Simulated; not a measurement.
## BClGeH5N, SMILES N[B](Cl)[GeH3]: a rigid scan of one bond length, step by step

Computed with the DFT code, driven from Python.

Run as a notebook:

In [1]:
```python
import dft
import numpy as np

geometry_ang = [
    ("N", [0.5059, 1.5275, -0.7373]),
    ("B", [0.8111, 0.2644, -0.0569]),
    ("Cl", [2.5434, -0.1186, 0.3069]),
    ("Ge", [-0.5601, -1.0338, 0.4503]),
    ("H", [-0.0569, 1.3173, -1.6403]),
    ("H", [-0.2135, 2.0923, -0.1283]),
    ("H", [0.0318, -2.2763, 1.1443]),
    ("H", [-1.3529, -1.4758, -0.8285]),
    ("H", [-1.6202, -0.3433, 1.4728]),
]
molecule = dft.Crystal.molecule()
for symbol, xyz in geometry_ang:
    molecule = molecule.atom(symbol, xyz)
```

In [2]:
```python
symbols = [site.symbol for site in molecule.cartesian_sites]
start = np.array([site.position_ang for site in molecule.cartesian_sites])
axis = (start[8] - start[3]) / np.linalg.norm(start[8] - start[3])
moving = [8]
lengths, energies = [1.38, 1.5, 1.63, 1.79, 2.03, 2.44, 2.93, 3.58], []
for length in lengths:
    xyz = start.copy()
    xyz[moving] += (length - np.linalg.norm(start[8] - start[3])) * axis
    point = dft.Crystal.molecule()
    for symbol, place in zip(symbols, xyz):
        point = point.atom(symbol, place.tolist())
    model = (
        point.calculation()
        .basis(gaussian="def2-SVP")
        .correlation("mp2")
    )
    r = model.run(threads=1, backend="cpu").report
    energies.append(r["free_energy_ev"])
    print(f"r = {length:6.3f} A  E = {energies[-1]:.5f} eV  <S^2> = {abs(r['mean_field']['state']['spin_squared']):.3f}")

print("energy above the lowest point (eV):", [round(e - min(energies), 3) for e in energies])
```
```text
r =  1.380 A  E = -71214.48574 eV  <S^2> = 0.000
r =  1.500 A  E = -71214.73601 eV  <S^2> = 0.000
r =  1.630 A  E = -71214.67281 eV  <S^2> = 0.000
r =  1.790 A  E = -71214.33228 eV  <S^2> = 0.000
r =  2.030 A  E = -71213.59308 eV  <S^2> = 0.000
r =  2.440 A  E = -71212.28098 eV  <S^2> = 0.000
r =  2.930 A  E = -71211.04460 eV  <S^2> = 0.000
r =  3.580 A  E = -71210.07025 eV  <S^2> = 0.000
energy above the lowest point (eV): [0.25, 0.0, 0.063, 0.404, 1.143, 2.455, 3.691, 4.666]
```

Reading the output:
- Total energies depend on the basis set; only differences at equal settings carry meaning.
- The rest of the molecule is held rigid at a force-field or estimated start geometry, and the basis set is modest; single-reference methods fail as a bond breaks.
- The orbitals are restricted, so S² is zero by construction.
- Toward dissociation an unrestricted state can lie under the restricted one, by tenths of an eV for polar bonds under a functional and by 1 to 2 eV or more for others.
- S² is that of the Hartree-Fock reference.
- It ran for 25 s on 1 thread of Arm Neoverse V1, on a shared host, peak memory 0.3 GiB.
